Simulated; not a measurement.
# Sr2B3: the cost of one run

Method: DFT PBE, scalar-relativistic, plane waves, PAW.

2 further runs of the same task are left out: 1 that didn't finish, 1 set aside as unsound or not needed.

**1. Starting point**

It takes space group P-4m2 (No. 115, tetragonal). The conventional cell has a = 3.390 Å, b = 3.390 Å, c = 6.283 Å, α = 90.00°, β = 90.00°, γ = 90.00°. Sr (site symmetry 2mm) is surrounded by 7 B at 2.34 to 2.50 Å. B (site symmetry -4m2) has 4 Sr at 2.34 Å as nearest neighbours. Around B (site symmetry 2mm) lie 5 Sr at 2.36 to 2.50 Å.

Coordinates:

```
CELL_PARAMETERS angstrom
3.39038 0.00000 0.00000
0.00000 3.39038 0.00000
0.00000 0.00000 6.28260
ATOMIC_POSITIONS crystal
Sr 0.50000 0.00000 0.25601
Sr 0.00000 0.50000 0.74399
B 0.00000 0.00000 0.00000
B 0.50000 0.00000 0.63162
B 0.00000 0.50000 0.36838
```

The cell is invented: species swapped into a database cell of P2Rh3 (P-4m2, No. 115), with Sr on the P sites and B on the Rh sites. The dimensions are guesses.

**2. The guess as it stands, on a coarse mesh**

The input, input.yaml:

```yaml
crystal:
  lattice:
    - [3.39037679, 0.0, 0.0]
    - [0.0, 3.39037679, 0.0]
    - [0.0, 0.0, 6.2826036]
  atoms:
    - { symbol: Sr, position: [0.5, 0.0, 0.25600602] }
    - { symbol: Sr, position: [0.0, 0.5, 0.74399398] }
    - { symbol: B, position: [0.0, 0.0, 0.0] }
    - { symbol: B, position: [0.5, 0.0, 0.63161503] }
    - { symbol: B, position: [0.0, 0.5, 0.36838497] }
basis:
  ecutwfc: 420
kpoints:
  mp_grid: { grid: [6, 6, 4] }
hamiltonian:
  xc: pbe
scf:
  occupations: { method: gaussian, width: 0.1 }
  lower_state_search: "off"
output:
  forces: true
  stress: true
  eigenvalues: true
```

The run is started by

```console
dft run input.yaml --threads 1 --pin off --max-ram 2560MiB --backend cpu --events-out ev --progress --plain --runs-dir out
```

What time and memory should one allow on 1 thread of Intel Xeon Platinum 8259CL at 2.50GHz (Skylake/Cascade Lake), shared host?

About 4.2 s, with a peak of 0.4 GiB.
